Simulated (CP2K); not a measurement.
**C6H12O2 (tert-butyl acetate) at IPEA1-xTB**

Aim: the energy difference between two shapes of C6H12O2 (tert-butyl acetate) at IPEA1-xTB, from 2 runs. 

The calculation is run with CP2K 2026.2.

1 further run of the same task is left out (set aside as unsound or not needed).

**1. The structure to begin with**

C6H12O2: 20 atoms, total charge 0, spin state singlet. As SMILES, `CC(=O)OC(C)(C)C`. The coordinates come from a GFN2-xTB relaxation. This is one conformer, not always the lowest.

Some bond lengths: C1–C2 1.512 Å, C2–O3 1.204 Å, C2–O4 1.329 Å, O4–C5 1.452 Å, C5–C6 1.528 Å, C5–C7 1.529 Å, C5–C8 1.528 Å, C1–H9 1.086 Å, C1–H10 1.088 Å, C1–H11 1.085 Å, C6–H12 1.088 Å, C6–H13 1.086 Å, C6–H14 1.086 Å, C7–H15 1.086 Å, C7–H16 1.087 Å, C7–H17 1.086 Å. Some angles: C1–C2–O3 124.0°, C1–C2–O4 110.1°, O3–C2–O4 125.9°, C2–O4–C5 121.7°, O4–C5–C6 110.2°, O4–C5–C7 104.1°, O4–C5–C8 110.1°, C6–C5–C7 110.6°, C6–C5–C8 111.2°, C7–C5–C8 110.6°.

**2. A single-point energy at IPEA1-xTB**

mol.inp reads:

```
&GLOBAL
   PROJECT mol
   RUN_TYPE ENERGY
   PRINT_LEVEL MEDIUM
&END GLOBAL
&FORCE_EVAL
   METHOD Quickstep
   &DFT
      ! Quickstep
      &QS
         METHOD XTB
         EPS_DEFAULT 1.0E-10
         &XTB
            GFN_TYPE TBLITE
            &TBLITE
               METHOD IPEA1
            &END TBLITE
            CHECK_ATOMIC_CHARGES F
         &END XTB
      &END QS
      &POISSON
         PERIODIC NONE
         POISSON_SOLVER ANALYTIC
      &END POISSON
      ! SCF settings
      &SCF
         SCF_GUESS ATOMIC
         EPS_SCF 1.0E-07
         MAX_SCF 150
         ADDED_MOS 2
         &DIAGONALIZATION
            ALGORITHM STANDARD
         &END DIAGONALIZATION
         &MIXING
            METHOD DIRECT_P_MIXING
            ALPHA 0.4
         &END MIXING
         &SMEAR ON
            METHOD FERMI_DIRAC
            ELECTRONIC_TEMPERATURE [K] 300
         &END SMEAR
      &END SCF
      &PRINT
         &MOMENTS
            PERIODIC F
            REFERENCE COM
            MAX_MOMENT 1
         &END MOMENTS
         &MO ON
            ENERGIES T
            OCCUPATION_NUMBERS T
            NDIGITS 6
            &EACH
               QS_SCF 0
            &END EACH
            ADD_LAST NUMERIC
         &END MO
         &HIRSHFELD OFF
         &END HIRSHFELD
      &END PRINT
   &END DFT
   &SUBSYS
      &CELL
         ABC 21.9 19.8 20.9
         PERIODIC NONE
      &END CELL
      &COORD
         UNIT bohr
         C      4.6535073     0.6333795    -3.0764930
         C      2.5318929    -0.7227258    -1.7279467
         O      2.2603959    -2.9811186    -1.7348631
         O      1.0362691     0.9390427    -0.5820923
         C     -1.1865590     0.1511592     0.8205191
         C     -3.0415898    -1.2015824    -0.9308602
         C     -2.3214152     2.6265492     1.7847707
         C     -0.4157586    -1.5411472     3.0298546
         H      6.3648621    -0.4934075    -2.9657929
         H      4.1397285     0.8396053    -5.0571339
         H      4.9472085     2.4916228    -2.2612841
         H     -3.4826519    -0.0099967    -2.5472752
         H     -2.2326358    -2.9638842    -1.6052279
         H     -4.7768686    -1.6112183     0.0871731
         H     -4.0097532     2.2430860     2.8863677
         H     -2.8137644     3.8405282     0.2032400
         H     -0.9613793     3.6125894     2.9647535
         H     -2.0618802    -1.9684143     4.1796584
         H      0.9823741    -0.5854372     4.1960235
         H      0.3879986    -3.2986303     2.3366086
      &END COORD
      &TOPOLOGY
         &CENTER_COORDINATES
         &END CENTER_COORDINATES
      &END TOPOLOGY
   &END SUBSYS
&END FORCE_EVAL
```

Started as:

```sh
$ OMP_NUM_THREADS=1 cp2k.psmp mol.inp > mol.out
```

Standard output, shortened:

```text
CP2K| version string:                                       CP2K version 2026.2
[...]
 GLOBAL| Method name                                                        CP2K
[...]
 GLOBAL| Run type                                                         ENERGY
[...]
                             - Atoms:                                         20
[...]
                             - Spherical basis functions:                     64
[...]
 Number of electrons:                                                         48
[...]
  *** SCF run converged in    23 steps ***
[...]
  Fermi energy:                                                -0.25960463556675
[...]
 TB_DIPOLE| Moment [Debye]         -0.55739460       1.74417110       0.44379893
 TB_DIPOLE| Derivative [a.u.]       0.00000000       0.00000000       0.00000000
[...]
 ENERGY| Total FORCE_EVAL ( QS ) energy [hartree]            -30.790594018280277
[...]
```

It took 0.32 s on 1 thread of Arm Neoverse V1, shared host.

**3. The distorted shape at the same level**

qs.inp reads:

```
&global
   project qs
   run_type ENERGY
   print_level MEDIUM
&end global

&force_eval
   method Quickstep
   &dft
      charge 0
      multiplicity 1
      &qs
         method XTB
         eps_default 1.0E-10
         &xtb
            gfn_type TBLITE
            &tblite
               method IPEA1
            &end tblite
            check_atomic_charges F
         &end xtb
      &end qs
      &poisson
         periodic NONE
         poisson_solver ANALYTIC
      &end poisson
      &scf
         scf_guess ATOMIC
         eps_scf 1.0E-07
         max_scf 150
         added_mos 2
         &diagonalization
            algorithm STANDARD
         &end diagonalization
         &mixing
            method DIRECT_P_MIXING
            alpha 0.4
         &end mixing
         &smear ON
            method FERMI_DIRAC
            electronic_temperature [K] 300
         &end smear
      &end scf
      &print
         &moments
            periodic F
            reference COM
            max_moment 1
         &end moments
         &mo ON
            energies T
            occupation_numbers T
            ndigits 6
            &each
               qs_scf 0
            &end each
            add_last NUMERIC
         &end mo
         &hirshfeld OFF
         &end hirshfeld
      &end print
   &end dft
   &subsys
      &cell
         abc [angstrom] 21.8 19.9 21
         periodic NONE
      &end cell
      &coord
         UNIT bohr
         C      4.5289214     0.6518062    -2.9380082
         C      2.5483429    -0.7658361    -1.8096906
         O      2.0348817    -2.9420466    -1.7102324
         O      0.8679739     0.9367335    -0.4699106
         C     -1.0064606     0.2953869     0.9285623
         C     -3.0607252    -1.3310002    -0.8584534
         C     -2.3853200     2.5072905     1.8080370
         C     -0.3780473    -1.4123473     2.8793851
         H      6.1934432    -0.4629621    -2.9920960
         H      4.1391975     0.8257404    -5.2081854
         H      4.7276261     2.3861194    -2.2298636
         H     -3.4260697     0.0504878    -2.4627345
         H     -2.0015866    -3.1729258    -1.2553810
         H     -4.7595115    -1.6652796     0.2117703
         H     -4.0530298     2.2630377     2.9631246
         H     -2.9355327     4.1331693     0.2133331
         H     -0.8159516     3.5705128     3.0570799
         H     -1.8407803    -1.9835926     4.1155022
         H      0.8905183    -0.8771806     4.1964487
         H      0.2284490    -3.1344283     2.4004019
      &end coord
      &topology
         &center_coordinates
         &end center_coordinates
      &end topology
   &end subsys
&end force_eval
```

Started as:

```sh
$ OMP_NUM_THREADS=1 cp2k.psmp -i qs.inp > qs.out 2>&1
```

Standard output, shortened:

```text
CP2K| version string:                                       CP2K version 2026.2
[...]
 GLOBAL| Method name                                                        CP2K
[...]
 GLOBAL| Run type                                                         ENERGY
[...]
                             - Atoms:                                         20
[...]
                             - Spherical basis functions:                     64
[...]
 Number of electrons:                                                         48
[...]
  *** SCF run converged in    23 steps ***
[...]
  Fermi energy:                                                -0.27304777767636
[...]
 TB_DIPOLE| Moment [Debye]          0.93776902       1.52257719      -0.12532345
 TB_DIPOLE| Derivative [a.u.]       0.00000000       0.00000000       0.00000000
[...]
 ENERGY| Total FORCE_EVAL ( QS ) energy [hartree]            -30.648698052297057
[...]
```

It took 0.32 s on 1 thread of Arm Neoverse V1, shared host.

**4. What came out**

At IPEA1-xTB:

| quantity | value |
| --- | --- |
| first shape: total energy | -30.79059 Eh |
| first shape: dipole moment (from atomic charges alone) | 1.88 D |
| first shape: HOMO energy | -11.87 eV |
| first shape: LUMO energy | -6.19 eV |
| first shape: HOMO–LUMO gap | 5.68 eV |
| distorted shape: total energy | -30.64870 Eh |
| distorted shape: dipole moment (from atomic charges alone) | 1.79 D |
| distorted shape: HOMO energy | -11.36 eV |
| distorted shape: LUMO energy | -6.55 eV |
| distorted shape: HOMO–LUMO gap | 4.81 eV |
| energy change with the atoms displaced | 3.861 eV |

In words: With the atoms displaced the energy rises by 3.86 eV (89 kcal/mol). The first shape isn't relaxed at this level, so the change isn't measured from a minimum. The dipole (first shape) comes from point charges on the atoms alone, without atomic dipoles, so it is partial. The dipole (distorted shape) comes from point charges on the atoms alone, without atomic dipoles, so it is partial.
